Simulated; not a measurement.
# WS2: the cost of one run

Method: DFT PBE+D3(BJ), scalar-relativistic, plane waves, PAW.

4 further runs of the same task are left out: 4 set aside as unsound or not needed.

## (1) The system as given

The structure is trigonal, space group P-3m1 (No. 164). The conventional cell has a = 3.168 Å, b = 3.168 Å, c = 32.000 Å, α = 90.00°, β = 90.00°, γ = 120.00°. W (site symmetry -3m) is surrounded by 6 S at 2.43 Å. S (site symmetry 3m) is surrounded by 3 W at 2.43 Å.

As a file:

```
W S
1.0
     3.16829    0.00000    0.00000
    -1.58414    2.74382    0.00000
     0.00000    0.00000   32.00000
W S
1 2
Direct
  0.00000 0.00000 0.50000
  0.33333 0.66667 0.54978
  0.66667 0.33333 0.45022
```

This sheet was relaxed beforehand with the same method; its gap on the mesh is none (metal).

## (3) Setting up the map

Atoms count from 1 in the order of the input.

The upper layer of a bilayer is slid over the lower one; relaxed at each slide: nothing; the origin of the map has S6 above S2; the distance between the facing planes is held at 3.54 Å.

- slide of the upper layer along the first cell vector, from S6 above S2: 6 values from 0.000 to 0.833, periodic
- slide of the upper layer along the second cell vector, from S6 above S2: 6 values from 0.000 to 0.833, periodic

Nothing else is relaxed. Points are written as (first, second).

The two vectors of the plane (Å): (3.168, 0.000, 0.000); (-1.584, 2.744, 0.000).

(The set-up runs are not shown.)

## (4) The run at (0/6, 0/6) of the map's two axes

Contents of input.yaml:

```yaml
crystal:
  lattice:
    - [3.1682885381, 0.0, 0.0]
    - [-1.584144269, 2.7438183605, 0.0]
    - [0.0, 0.0, 23.8721544203]
  atoms:
    - { symbol: W, position: [0.0, 0.0, 0.2552362262] }
    - { symbol: S, position: [0.3333333333, 0.6666666667, 0.3219683098] }
    - { symbol: S, position: [0.6666666667, 0.3333333333, 0.1885041426] }
    - { symbol: W, position: [-0.3333333333, 0.3333333333, 0.5369903189] }
    - { symbol: S, position: [0.0, 1.0, 0.6037224025] }
    - { symbol: S, position: [0.3333333333, 0.6666666667, 0.4702582353] }
basis:
  ecutwfc: 420
kpoints:
  mp_grid: { grid: [12, 12, 1] }
hamiltonian:
  xc: pbe
  dispersion: d3bj
scf:
  occupations: { method: gaussian, width: 0.1 }
output:
  forces: true
  eigenvalues: true
  write_density: true
  write_potential: true
  elf: true
  volumetric_format: npy
efield:
  axis: 3
  dipole_correction: true
  ramp_width: 0.04
```

Launch:

```
$ dft run input.yaml --threads 4 --pin off --max-ram 12288MiB --backend cpu --events-out ev --progress --plain --runs-dir out
```

Q: Estimate wall time and peak memory on 4 threads of Arm Neoverse V1, shared host.

About 3.6 s, with a peak of 0.52 GiB.
